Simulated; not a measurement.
# HSe: a short molecular-dynamics run

Aim: set HSe (an element-swapped structure, 4 atoms, not relaxed) in motion for 20 steps of 0.5 fs at constant energy, with velocities drawn for 900 K, and see how temperature, energy and positions respond.

Program: an electronic-structure code. Level of theory: DFT PBE, plane waves, PAW, scalar-relativistic, no spin polarisation. These are calculated values, not measurements.

**1. The structure to begin with**

The cell holds 4 atoms (H2Se2): a = 3.895 Å, b = 3.895 Å, c = 6.469 Å, α = 90.00°, β = 90.00°, γ = 60.00°.

As a file:

```xyz
4
Lattice="1.9475 3.3732 0.0000 -1.9475 3.3732 0.0000 0.0000 0.0000 6.4692" Properties=species:S:1:pos:R:3 pbc="T T T"
Se   -0.0002    2.2489    1.6173
Se   -0.0002    4.4975    4.8519
H     0.0000    0.0000    0.0000
H     0.0000    0.0000    3.2346
```

**2. Molecular dynamics**

input.yaml

```yaml
crystal:
  lattice:
    - [1.94751, 3.373183, 0.0]
    - [-1.94751, 3.373183, 0.0]
    - [0.0, 0.0, 6.469203]
  atoms:
    - { symbol: Se, position: [0.3333, 0.3334, 0.25] }
    - { symbol: Se, position: [0.6666, 0.6667, 0.75] }
    - { symbol: H, position: [0.0, 0.0, 0.0] }
    - { symbol: H, position: [0.0, 0.0, 0.5] }
kpoints:
  mp_grid: { grid: [4, 4, 3] }
magnetization:
  spin_polarized: false
scf:
  occupations: { method: fermi_dirac, width: 0.05 }
hamiltonian:
  pseudopotentials: { kind: paw }
  xc: pbe
basis:
  ecutwfc: 420
md:
  timestep: 0.5
  n_steps: 20
  ensemble: nve
  temperature: 900.0
  initial_velocities: maxwell_boltzmann
  seed: 121097
```

Command:

```bash
$ dft run input.yaml --threads 2 --pin off --max-ram 2560MiB --backend cpu --events-out ev --progress --plain --runs-dir out
```

The log of the run, shortened:

```text
Warning: md: disabling space-group detection — thermal motion breaks the input geometry's symmetry, so no spatial operation reduces the k-mesh or symmetrises the density; time reversal is kept, so that k and −k are solved as one point where they differ and the mesh holds both, and exact [...]
Warning: RAYON_NUM_THREADS=2 ignored (pool sized by the plan → 2); use --threads N
[...]
Pseudopotentials: kind: paw
Pseudopotential: Se, paw, valence charge 16, recommended cutoff 420 eV (normal), Se.paw
Pseudopotential: H, paw, valence charge 1, recommended cutoff 420 eV (normal), H.paw
Functional definition: PBE
[...]
Crystal: 4 atoms, lattice volume = 84.996 Å³
Basis set: ecut = 420 eV, 1677 PW (Γ), exchange–correlation on 54×54×90 points (8 copies of the dense FFT grid, shifted against one another)
Bands: 21, of which v1, the nominal top of the filled ones, is band 17 counted from 1 (16 counted from 0)
Symmetry: 1 space group operations
k-points: 26 of 48 (time reversal used)
[...]
SCF iter   1: F=—  HF=-10963.493382 eV  |F-HF|=—  |Δ(HF+E_count)|=         —  Δρ=1.92e-3  dr2=3.41e-3  ethr=1.77e-3  ⟨swp⟩=5.6  Hψ=2145  notcnv=0
[...]
md step     0: t =     0.00 fs  T =   900.0 K  F+E_penalty+E_count = -10963.49524541 eV  E_kin = 0.349002 eV  conserved = -10963.14624341 eV  (8 SCF iters)
[...]
md step     6: t =     3.00 fs  T =  1137.6 K  F+E_penalty+E_count = -10963.58716633 eV  E_kin = 0.441132 eV  conserved = -10963.14603471 eV  (4 SCF iters)
[...]
md step     7: t =     3.50 fs  T =  1235.9 K  F+E_penalty+E_count = -10963.62522298 eV  E_kin = 0.479241 eV  conserved = -10963.14598172 eV  (5 SCF iters)
[...]
SCF iter   3: F=—  HF=-10963.672038 eV  |F-HF|=—  |Δ(HF+E_count)|=   8.87e-8  Δρ=3.41e-6  dr2=1.09e-8  ethr=5.60e-10  ⟨swp⟩=2.0  Hψ=669  notcnv=0
```

**3. The output, continued**

Output, continued, shortened:

```text
SCF iter   4: F=-10963.672038 eV  HF=-10963.672038 eV  |F-HF|=3.78e-10  |Δ(HF+E_count)|=   4.73e-9  Δρ=1.29e-6  dr2=2.09e-9  ethr=1.18e-11  ⟨swp⟩=4.0  Hψ=1935  notcnv=0
[...]
md step     8: t =     4.00 fs  T =  1356.7 K  F+E_penalty+E_count = -10963.67203775 eV  E_kin = 0.526110 eV  conserved = -10963.14592757 eV  (4 SCF iters)
[...]
md step    11: t =     5.50 fs  T =  1883.9 K  F+E_penalty+E_count = -10963.87622847 eV  E_kin = 0.730544 eV  conserved = -10963.14568409 eV  (5 SCF iters)
[...]
md step    14: t =     7.00 fs  T =  2744.0 K  F+E_penalty+E_count = -10964.20935075 eV  E_kin = 1.064077 eV  conserved = -10963.14527412 eV  (4 SCF iters)
[...]
md step    17: t =     8.50 fs  T =  4098.0 K  F+E_penalty+E_count = -10964.73392957 eV  E_kin = 1.589134 eV  conserved = -10963.14479529 eV  (4 SCF iters)
[...]
md step    19: t =     9.50 fs  T =  5375.0 K  F+E_penalty+E_count = -10965.22878978 eV  E_kin = 2.084317 eV  conserved = -10963.14447317 eV  (5 SCF iters)
[...]
md step    20: t =    10.00 fs  T =  6149.9 K  F+E_penalty+E_count = -10965.52924558 eV  E_kin = 2.384813 eV  conserved = -10963.14443300 eV  (8 SCF iters)
SCF converged after 8 iterations
Free energy (F): -10965.529246 eV
[...]
E sigma→0 (E₀):  -10965.505551 eV
Entropy (-TS):   -0.047390 eV (-11.847 meV/atom)
Fermi energy:    2.400114 eV
[...]
--- Forces (eV/Å), atoms counted from 1 ---
  atom   1  Se    -1.55810117     1.24007186     1.51826039
  atom   2  Se    -0.07869583     1.40942752     1.21246585
  atom   3  H     -0.06754799    -1.48098631    -1.20581802
  atom   4  H      1.70434435    -1.16851170    -1.52490866
[...]
--- MD trajectory: 20 steps, t = 0.0 → 10.0 fs ---
  final state: T = 6149.9 K   F+E_penalty+E_count = -10965.52924558 eV   E_kin = 2.384813 eV
  conserved energy: peak-to-peak 1.810e-3 eV (4.526e-4 eV/atom) over 10.0 fs
```

It took 20 s on 2 threads of Intel Xeon Platinum 8488C (Sapphire Rapids), shared host; peak memory 0.45 GiB.

**4. What the atoms did**

The trajectory, every 2 steps (energies from step 0); msd is the mean square displacement from the start, the centre of mass held:

| time (fs) | T (K) | potential energy change (meV/atom) | total energy change (meV/atom) | msd H (Å²) | msd Se (Å²) |
| --- | --- | --- | --- | --- | --- |
| 0.0 | 900 | 0.0 | 0.00 | 0.000 | 0.000 |
| 1.0 | 924 | -2.3 | 0.01 | 0.003 | 0.000 |
| 2.0 | 999 | -9.6 | 0.03 | 0.011 | 0.000 |
| 3.0 | 1138 | -23.0 | 0.05 | 0.026 | 0.000 |
| 4.0 | 1357 | -44.2 | 0.08 | 0.050 | 0.000 |
| 5.0 | 1677 | -75.2 | 0.12 | 0.086 | 0.000 |
| 6.0 | 2127 | -118.8 | 0.17 | 0.138 | 0.000 |
| 7.0 | 2744 | -178.5 | 0.24 | 0.213 | 0.000 |
| 8.0 | 3580 | -259.5 | 0.32 | 0.320 | 0.001 |
| 9.0 | 4694 | -367.4 | 0.40 | 0.469 | 0.001 |
| 10.0 | 6150 | -508.5 | 0.45 | 0.676 | 0.001 |

time (fs), T (K) and a bar:
```
      0.0        900 
      0.5        906 
      1.0        924 
      1.5        954 
      2.0        999 #
      2.5       1059 #
      3.0       1138 #
      3.5       1236 ##
      4.0       1357 ###
      4.5       1503 ###
      5.0       1677 ####
      5.5       1884 ######
      6.0       2127 #######
      6.5       2412 #########
      7.0       2744 ###########
      7.5       3131 #############
      8.0       3580 ###############
      8.5       4098 ##################
      9.0       4694 ######################
      9.5       5375 ##########################
     10.0       6150 ##############################
```

**5. Frames from the trajectory**

Extended XYZ, with forces in eV/Å:

```xyz
4
Lattice="1.948 3.373 0.000 -1.948 3.373 0.000 0.000 0.000 6.469" Properties=species:S:1:pos:R:3:forces:R:3 pbc="T T T" time_fs=1.0 T=924 dE=-0.0092
Se   -0.002    2.248    1.616   -0.050    0.045    0.125
Se    0.002    4.499    4.854   -0.019    0.057    0.132
H    -0.024   -0.024   -0.039   -0.067   -0.082   -0.140
H     0.043   -0.003    3.207    0.136   -0.019   -0.117
4
Lattice="1.948 3.373 0.000 -1.948 3.373 0.000 0.000 0.000 6.469" Properties=species:S:1:pos:R:3:forces:R:3 pbc="T T T" time_fs=2.5 T=1059 dE=-0.0617
Se   -0.005    2.246    1.614   -0.150    0.121    0.336
Se    0.004    4.501    4.858   -0.030    0.154    0.349
H    -0.062   -0.062   -0.101   -0.172   -0.217   -0.371
H     0.109   -0.009    3.164    0.353   -0.058   -0.314
4
Lattice="1.948 3.373 0.000 -1.948 3.373 0.000 0.000 0.000 6.469" Properties=species:S:1:pos:R:3:forces:R:3 pbc="T T T" time_fs=4.0 T=1357 dE=-0.1768
Se   -0.008    2.244    1.612   -0.290    0.214    0.567
Se    0.007    4.504    4.861   -0.022    0.268    0.578
H    -0.104   -0.104   -0.171   -0.274   -0.367   -0.614
H     0.184   -0.015    3.113    0.586   -0.115   -0.532
4
Lattice="1.948 3.373 0.000 -1.948 3.373 0.000 0.000 0.000 6.469" Properties=species:S:1:pos:R:3:forces:R:3 pbc="T T T" time_fs=5.0 T=1677 dE=-0.3010
Se   -0.010    2.243    1.610   -0.420    0.289    0.718
Se    0.009    4.505    4.864    0.005    0.359    0.720
H    -0.135   -0.137   -0.225   -0.331   -0.473   -0.762
H     0.240   -0.021    3.074    0.746   -0.175   -0.676
4
Lattice="1.948 3.373 0.000 -1.948 3.373 0.000 0.000 0.000 6.469" Properties=species:S:1:pos:R:3:forces:R:3 pbc="T T T" time_fs=6.0 T=2127 dE=-0.4751
Se   -0.012    2.242    1.609   -0.588    0.386    0.873
Se    0.010    4.507    4.866    0.044    0.473    0.855
H    -0.169   -0.174   -0.286   -0.371   -0.592   -0.900
H     0.304   -0.028    3.028    0.916   -0.267   -0.828
4
Lattice="1.948 3.373 0.000 -1.948 3.373 0.000 0.000 0.000 6.469" Properties=species:S:1:pos:R:3:forces:R:3 pbc="T T T" time_fs=7.5 T=3131 dE=-0.8639
Se   -0.016    2.240    1.608   -0.924    0.607    1.124
Se    0.013    4.510    4.870    0.095    0.714    1.043
H    -0.227   -0.240   -0.394   -0.377   -0.825   -1.081
H     0.416   -0.044    2.943    1.207   -0.496   -1.086
4
Lattice="1.948 3.373 0.000 -1.948 3.373 0.000 0.000 0.000 6.469" Properties=species:S:1:pos:R:3:forces:R:3 pbc="T T T" time_fs=9.0 T=4694 dE=-1.4695
Se   -0.019    2.239    1.606   -1.322    0.954    1.375
Se    0.015    4.512    4.875    0.056    1.073    1.176
H    -0.293   -0.325   -0.525   -0.258   -1.163   -1.189
H     0.554   -0.072    2.835    1.524   -0.865   -1.362
4
Lattice="1.948 3.373 0.000 -1.948 3.373 0.000 0.000 0.000 6.469" Properties=species:S:1:pos:R:3:forces:R:3 pbc="T T T" time_fs=10.0 T=6150 dE=-2.0340
Se   -0.022    2.238    1.606   -1.558    1.240    1.518
Se    0.017    4.514    4.878   -0.079    1.409    1.212
H    -0.340   -0.395   -0.627   -0.068   -1.481   -1.206
H     0.664   -0.100    2.747    1.704   -1.169   -1.525
```

**6. Results**

```
                             quantity                             value
                               length                20 steps of 0.5 fs
     temperature, first and last step                    900 and 6150 K
             temperature, second half  mean 3443 K, from 1677 to 6150 K
        potential energy, second half      -246 meV/atom from the start
   largest change of the total energy                     0.45 meV/atom
mean square displacement, second half              H 0.309, Se 0.001 Å²
```

What this shows: The total energy strays from its start by at most 0.45 meV/atom, 0.2 % of the mean kinetic energy, so a step of 0.5 fs is short enough over this time. No atom gets farther than 0.83 Å from its start, with the drift of the whole removed, against a mean nearest distance of 2.8 Å. A run of 10 fs with 4 atoms shows the motion but fixes no equilibrium value. The nuclei move classically, without zero-point motion, which matters most for hydrogen. The k-mesh is coarse.
